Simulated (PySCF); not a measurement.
# One shape, several levels: AlH2Br (SMILES [AlH2][Br])

Aim: a comparison of 4 runs (HF/STO-3G, HF/3-21G, PBE0/def2-SVP, PBE0/def2-TZVP) of AlH2Br. The job is set up through a Python script.

The calculation is run with PySCF 2.14.0.

1 further run of the same task is left out (for a known fault of the program).

## (1) The molecule

The species is AlH2Br (4 atoms), meant as a singlet with charge 0. As SMILES, `[AlH2][Br]`. The shape is that of a PBE0-D4/def2-TZVP optimisation.

Bond lengths: Al1–Br2 2.256 Å, Al1–H3 1.576 Å, Al1–H4 1.576 Å. Angles: Br2–Al1–H3 117.6°, Br2–Al1–H4 117.6°, H3–Al1–H4 124.9°.

## (2) Energy and forces at HF/STO-3G (run 1)

job.py

```python
# [AlH2][Br]
from pyscf import gto, scf

mol = gto.M(
    atom='''
Al    -0.148300    -0.064700    -0.110300
Br     1.684900     0.496600     1.079700
H     -0.561600    -1.584800    -0.139200
H     -0.919700     1.092700    -0.850400
''',
    charge=0,
    max_memory=1860,
    basis='sto-3g',
    verbose=4,
)

mf = scf.RHF(mol)
mf.conv_tol = 1e-10
mf.kernel()
if not mf.converged:
    mf = mf.newton().run(mf.mo_coeff, mf.mo_occ)

etot = mf.e_tot
print('Final energy', etot)
grad = mf.nuc_grad_method().kernel()
mf.analyze()
```

The run is started by

```
$ OMP_NUM_THREADS=1 python job.py
```

The log of the run:

```text
PySCF version 2.14.0

[... 55 lines left out ...]
Final energy -2784.8989377334046
[... 15 lines left out ...]
Two-electron Coulomb Energy =         1351.438355450539575
[... 6 lines left out ...]
MO #4   energy= -57.6560733535069  occ= 2
[... 4 lines left out ...]
MO #9   energy= -6.80297682127647  occ= 2
[... 4 lines left out ...]
MO #14  energy= -3.00462920148539  occ= 2
[... 4 lines left out ...]
MO #19  energy= -2.15494761510875  occ= 2
[... 4 lines left out ...]
MO #24  energy= -0.294038742494775 occ= 2
[... 4 lines left out ...]
MO #29  energy= 0.668269411742782  occ= 0
[... 36 lines left out ...]
Dipole moment(X, Y, Z, Debye): -2.16477, -0.66290, -1.40530
```

Run time: 1.3 s. Hardware: 1 thread of Intel Xeon at 2.70GHz, shared host; peak memory 0.12 GiB.

## (3) Energy and forces at HF/3-21G (run 2)

job.py

```python
from pyscf import gto

mol = gto.M(
    atom='''
Al    -0.280246    -0.122265    -0.208437
Br     3.184000     0.938438     2.040337
H     -1.061270    -2.994838    -0.263050
H     -1.737981     2.064904    -1.607023
''',
    basis='3-21g',
    verbose=4,
    unit='bohr',
    max_memory=1860,
)

mf = mol.RHF()
mf.conv_tol = 1e-10
mf.kernel()
if not mf.converged:
    mf = mf.newton().run(mf.mo_coeff, mf.mo_occ)

etot = mf.e_tot
print('E(%s) = %.9f' % ('HF', etot))
grad = mf.nuc_grad_method().kernel()
mf.analyze()
```

The run is started by

```
$ OMP_NUM_THREADS=1 python job.py
```

The log of the run:

```text
PySCF version 2.14.0

[... 71 lines left out ...]
One-electron Energy =                -4160.474299450870603
[... 7 lines left out ...]
MO #3   energy= -58.1049729991584  occ= 2
[... 5 lines left out ...]
MO #9   energy= -7.33453129769673  occ= 2
[... 5 lines left out ...]
MO #15  energy= -3.0681743778653   occ= 2
[... 5 lines left out ...]
MO #21  energy= -0.585218392229817 occ= 2
[... 5 lines left out ...]
MO #27  energy= 0.116377590961017  occ= 0
[... 5 lines left out ...]
MO #33  energy= 0.374724065705573  occ= 0
[... 5 lines left out ...]
MO #39  energy= 1.39678243507513   occ= 0
[... 46 lines left out ...]
Dipole moment(X, Y, Z, Debye): -1.78167, -0.54559, -1.15661
```

Run time: 1.6 s. Hardware: 1 thread of Intel Xeon at 2.70GHz, shared host; peak memory 0.12 GiB.

Run 3 isn't shown in full; the table further down has it.

## (4) Energy and forces at PBE0/def2-TZVP (run 4)

run.py

```python
import pyscf.grad
from pyscf import gto, dft

mol = gto.M(
    atom='''
Al      -0.148300      -0.064700      -0.110300
Br       1.684900       0.496600       1.079700
H       -0.561600      -1.584800      -0.139200
H       -0.919700       1.092700      -0.850400
''',
    spin=0,
    verbose=4,
    basis='def2-tzvp',
    charge=0,
    max_memory=1860,
)

calc0 = dft.RKS(mol)
calc0.xc = 'pbe0'
calc0.conv_tol = 1e-10
calc0.grids.level = 5
calc0.kernel()
if not calc0.converged:
    calc0 = calc0.newton().run(calc0.mo_coeff, calc0.mo_occ)

e_tot = calc0.e_tot
print('Final energy', e_tot)
grad = calc0.Gradients().kernel()
calc0.analyze()
```

The run is started by

```
$ OMP_NUM_THREADS=1 python run.py
```

The log of the run:

```text
PySCF version 2.14.0

[... 69 lines left out ...]
converged SCF energy = -2817.42569888065
[... 26 lines left out ...]
MO #6   energy= -56.1821576306006  occ= 2
[... 12 lines left out ...]
MO #19  energy= -2.65997534760541  occ= 2
[... 12 lines left out ...]
MO #32  energy= 0.145829938259301  occ= 0
[... 12 lines left out ...]
MO #45  energy= 0.463437905548187  occ= 0
[... 12 lines left out ...]
MO #58  energy= 0.908192783155135  occ= 0
[... 12 lines left out ...]
MO #71  energy= 1.62236343404876   occ= 0
[... 12 lines left out ...]
MO #84  energy= 2.26151555304337   occ= 0
[... 12 lines left out ...]
MO #97  energy= 9.39191045411924   occ= 0
[... 104 lines left out ...]
Dipole moment(X, Y, Z, Debye): -0.97793, -0.29949, -0.63486
```

Wall time 24 s (1 thread of Intel Xeon at 2.70GHz, shared host); peak memory 0.95 GiB.

## (5) The series

```tsv
run	level	integration grid	energy (Eh)	dipole moment (D)	HOMO energy (eV)	LUMO energy (eV)	wall time
1	HF/STO-3G	–	-2784.898938	2.66	-7.67	7.88	1.3 s
2	HF/3-21G	–	-2801.835517	2.19	-10.84	0.81	1.6 s
3	PBE0/def2-SVP	5	-2817.027258	1.21	-8.19	-1.72	11 s
4	PBE0/def2-TZVP	5	-2817.425699	1.20	-8.28	-1.75	24 s
```

## (6) What came out

```
                       quantity           value
            run 4: total energy  -2817.42570 Eh
           run 4: dipole moment          1.20 D
             run 4: HOMO energy        -8.28 eV
             run 4: LUMO energy        -1.75 eV
           run 4: HOMO–LUMO gap         6.53 eV
run 4: largest force on an atom      0.005 eV/Å
```

**Reading.** The dipole moment (its size) runs from 1.20 D (PBE0/def2-TZVP) to 2.66 D (HF/STO-3G). The two ends differ in method and basis. The HOMO–LUMO gap runs from 6.47 eV (PBE0/def2-SVP) to 15.55 eV (HF/STO-3G). In run 1 the basis is minimal, so the values are rough. All runs together took 38 s, the longest 24 s.
